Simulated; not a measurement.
**ZnGeSb2: the cell at several levels of theory**

How does the equilibrium cell of an ordered 4-atom cell of ZnGeSb2 on the zincblende lattice (R3m) depend on the functional? It is relaxed with PBE and r2SCAN. This is a trial cell built on a prototype, not taken from a measured structure, and it needn't be the compound's ground state.

The runs shown are made with an electronic-structure code. PAW datasets, plane waves, zero pressure. The calculation is spin-unpolarised, and the structure need not be a phase that has been made.

## (1) The cell

The symmetry is R3m (No. 160, trigonal); conventional cell a = 4.213 Å, c = 20.642 Å, 26.45 Å³ an atom. Zn has 4 Sb at 2.58 Å; Ge has 4 Sb at 2.58 Å; Sb has 3 Zn at 2.58 Å and 1 Ge at 2.58 Å; Sb has 3 Ge at 2.58 Å and 1 Zn at 2.58 Å.

The structure in full:

```cif
data_structure
_symmetry_space_group_name_H-M 'P 1'
_symmetry_Int_Tables_number 1
_cell_length_a 7.2979
_cell_length_b 7.2979
_cell_length_c 7.2979
_cell_angle_alpha 33.557
_cell_angle_beta 33.557
_cell_angle_gamma 33.557
_cell_volume 105.79
loop_
_atom_site_label
_atom_site_type_symbol
_atom_site_fract_x
_atom_site_fract_y
_atom_site_fract_z
_atom_site_occupancy
Zn1 Zn 0.00000 0.00000 0.00000 1
Ge1 Ge 0.50000 0.50000 0.50000 1
Sb1 Sb 0.37500 0.37500 0.37500 1
Sb2 Sb 0.87500 0.87500 0.87500 1
```

## (2) Relaxation with PBE

Input file input.yaml:

```yaml
crystal:
  lattice:
    - [2.1067244781, 1.2163179445, 6.8805333333]
    - [-2.1067244781, 1.2163179445, 6.8805333333]
    - [0.0, -2.4326358891, 6.8805333333]
  atoms:
    - { symbol: Zn, position: [1.0, 0.0, 0.0] }
    - { symbol: Ge, position: [0.5, 0.5, 0.5] }
    - { symbol: Sb, position: [0.375, 0.375, 0.375] }
    - { symbol: Sb, position: [0.875, 0.875, 0.875] }
kpoints:
  mp_grid: { grid: [6, 6, 6] }
hamiltonian:
  xc: pbe
scf:
  occupations: { method: fermi_dirac, width: 0.02 }
relax:
  f_tol: 0.005
  cell: {}
```

The run is started by

```bash
$ dft run input.yaml --threads 2 --pin off --max-ram 2211MiB --backend cpu --events-out ev --progress --plain --runs-dir out
```

Further steps of the session: r2SCAN: cell and atoms.

Q: Predict the outcome of this session. Wanted: for each run, a; c; volume; space group; SCF geometries.

The runs gave:

```
 level  a (Å)   c (Å)  volume (Å³/atom)  space group  SCF geometries
   PBE  4.394  21.340            29.730          R3m               7
r2SCAN  4.340  21.098            28.678          R3m               7
```

What this shows: The first relaxation changed the volume by +12.4 % from the start. r2SCAN gives the smallest cell and PBE the largest; they differ by 3.7 % in volume, a mean of 1.2 % in length.

Wall-clock times with 4 atoms in the input: PBE relaxation, 45 s; r2SCAN relaxation, 97 s. They ran on 2 threads of Arm Neoverse V1. Each time covers all that its run computed. The hosts were shared, and the program was a development build.
